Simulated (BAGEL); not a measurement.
**HF/6-31G(d) (density fitting with cc-pvqz-jkfit, spherical functions) run of BF3 (boron trifluoride)**

What is the vertical ionisation energy of BF3 (boron trifluoride) at HF/6-31G* (density fitting with cc-pvqz-jkfit, spherical functions)? 

Program for the calculation: BAGEL 1.2.2.

**1. The structure to begin with**

BF3: 4 atoms, total charge 0, spin state singlet. As SMILES, `FB(F)F`. The shape is that of a PBE0-D4/def2-TZVP optimisation.

Bond lengths: F1–B2 1.311 Å, B2–F3 1.311 Å, B2–F4 1.311 Å. Angles: F1–B2–F3 120.0°, F1–B2–F4 120.0°, F3–B2–F4 120.0°.

**2. The energy at HF/6-31G(d) (density fitting with cc-pvqz-jkfit, spherical functions)**

Contents of job.json:

```json
{ "bagel": [

{
  "title": "molecule",
  "basis": "6-31gs.json",
  "df_basis": "cc-pvqz-jkfit",
  "angstrom": true,
  "geometry": [
    { "atom": "F", "xyz": [       0.543870,       0.210740,       1.174280 ] },
    { "atom": "B", "xyz": [       0.000020,       0.000000,       0.000010 ] },
    { "atom": "F", "xyz": [      -0.265170,      -1.223510,      -0.389620 ] },
    { "atom": "F", "xyz": [      -0.278730,       1.012770,      -0.784660 ] }
  ]
},

{
  "title": "hf"
},

{
  "title": "print",
  "file": "orbitals.molden",
  "orbitals": true
}

]}
```

The basis set 6-31G* is read from a file made from the Basis Set Exchange's data (not shown).

Launch:

```console
$ BAGEL_NUM_THREADS=1 BAGEL job.json > job.out
```

Log:

```text
* using 1 threads per process

  ===============================================================
  ===============================================================

  *** Geometry ***

  { "atom" : "F", "xyz" : [      1.027765,      0.398241,      2.219068 ] },
  { "atom" : "B", "xyz" : [      0.000038,      0.000000,      0.000019 ] },
  { "atom" : "F", "xyz" : [     -0.501099,     -2.312099,     -0.736275 ] },
  { "atom" : "F", "xyz" : [     -0.526723,      1.913858,     -1.482793 ] },

  Number of auxiliary basis functions:      424

  Since a DF basis is specified, we compute 2- and 3-index integrals:
    o Being stored without compression. Storage requirement is 0.011 GB

  Number of basis functions:       56
  Number of electrons      :       32

    * METHOD: MOLECULE                             0.13

  *** RHF ***

  === Nuclear Repulsion ===
   111.1091462708

      * DIIS with orbital gradients will be used.

  === RHF iteration (6-31gs.json) ===
      0       -322.99086956          0.03128093           0.03
      1       -323.12757423          0.01890890           0.03
      2       -323.19021114          0.00099053           0.03
      3       -323.19051496          0.00009799           0.03
      4       -323.19051895          0.00001838           0.03
      5       -323.19051910          0.00000377           0.02
      6       -323.19051911          0.00000049           0.02
      7       -323.19051911          0.00000013           0.02
      8       -323.19051911          0.00000005           0.03
      9       -323.19051911          0.00000001           0.03
     10       -323.19051911          0.00000000           0.02
    * SCF iteration converged.

    * Permanent dipole moment:
           (   -0.000074,    -0.000002,    -0.000036) a.u.

    * METHOD: HF                                   0.34

    * METHOD: PRINT                                0.01

  ===============================================================
```

Wall time 0.6 s (1 thread of Arm Neoverse V1, shared host); peak memory 0.083 GiB.

**3. The doublet cation**

Contents of input.json:

```json
{ "bagel" : [

{
  "title" : "molecule",
  "basis" : "6-31gs.json",
  "df_basis" : "cc-pvqz-jkfit",
  "angstrom" : true,
  "geometry" : [
    { "atom" : "F", "xyz" : [       0.543870,       0.210740,       1.174280 ] },
    { "atom" : "B", "xyz" : [       0.000020,       0.000000,       0.000010 ] },
    { "atom" : "F", "xyz" : [      -0.265170,      -1.223510,      -0.389620 ] },
    { "atom" : "F", "xyz" : [      -0.278730,       1.012770,      -0.784660 ] }
  ]
},

{
  "title" : "uhf",
  "charge" : 1,
  "nopen" : 1
},

{
  "title" : "print",
  "file" : "orbitals.molden",
  "orbitals" : true
}

]}
```

The basis set 6-31G* is read from a file made from the Basis Set Exchange's data (not shown).

Launch:

```console
$ BAGEL_NUM_THREADS=1 BAGEL input.json > input.out
```

Log:

```text
* using 1 threads per process

  ===============================================================
  ===============================================================

  *** Geometry ***

  { "atom" : "F", "xyz" : [      1.027765,      0.398241,      2.219068 ] },
  { "atom" : "B", "xyz" : [      0.000038,      0.000000,      0.000019 ] },
  { "atom" : "F", "xyz" : [     -0.501099,     -2.312099,     -0.736275 ] },
  { "atom" : "F", "xyz" : [     -0.526723,      1.913858,     -1.482793 ] },

  Number of auxiliary basis functions:      424

  Since a DF basis is specified, we compute 2- and 3-index integrals:
    o Being stored without compression. Storage requirement is 0.011 GB

  Number of basis functions:       56
  Number of electrons      :       32

    * METHOD: MOLECULE                             0.13

  *** Open-shell HF ***

  === Nuclear Repulsion ===
   111.1091462708

      * DIIS with orbital gradients will be used.

  === UHF iteration (6-31gs.json) ===
      0       -322.46553796          0.04841169           0.05
      1       -322.56268393          0.02382694           0.05
      2       -322.58237025          0.01228309           0.05
      3       -322.58969462          0.00065040           0.05
      4       -322.59001594          0.00014580           0.05
      5       -322.59006493          0.00005271           0.05
      6       -322.59007944          0.00000895           0.05
      7       -322.59008012          0.00000680           0.05
      8       -322.59008037          0.00001136           0.05
      9       -322.59008016          0.00000908           0.05
     10       -322.59008023          0.00000156           0.05
     11       -322.59008033          0.00000065           0.05
     12       -322.59008035          0.00000021           0.05
     13       -322.59008035          0.00000009           0.05
     14       -322.59008035          0.00000005           0.05
     15       -322.59008035          0.00000002           0.05
     16       -322.59008035          0.00000001           0.05
     17       -322.59008035          0.00000001           0.05
     18       -322.59008035          0.00000001           0.05
    * SCF iteration converged.

    * S^2 (UHF) is 0.7861

    * Permanent dipole moment:
           (   -0.000111,    -0.000008,    -0.000116) a.u.

    * METHOD: UHF                                  0.98

    * METHOD: PRINT                                0.01

  ===============================================================
```

It took 1.2 s on 1 thread of Arm Neoverse V1, shared host; peak memory 0.083 GiB.

**4. Results**

Level: HF/6-31G* (density fitting with cc-pvqz-jkfit, spherical functions).

| quantity | value |
| --- | --- |
| singlet BF3: total energy | -323.19052 Eh |
| singlet BF3: dipole moment | 0.00 D |
| singlet BF3: HOMO energy | -17.69 eV |
| singlet BF3: LUMO energy | 5.54 eV |
| singlet BF3: HOMO–LUMO gap | 23.23 eV |
| doublet cation: total energy | -322.59008 Eh |
| doublet cation: ⟨S²⟩ | 0.786 |
| vertical ionisation energy (to the doublet cation) | 16.339 eV |

What this shows: The vertical ionisation energy comes to 16.34 eV (377 kcal/mol). The negative HOMO energy of the first species, 17.69 eV, lies 1.35 eV above that difference.
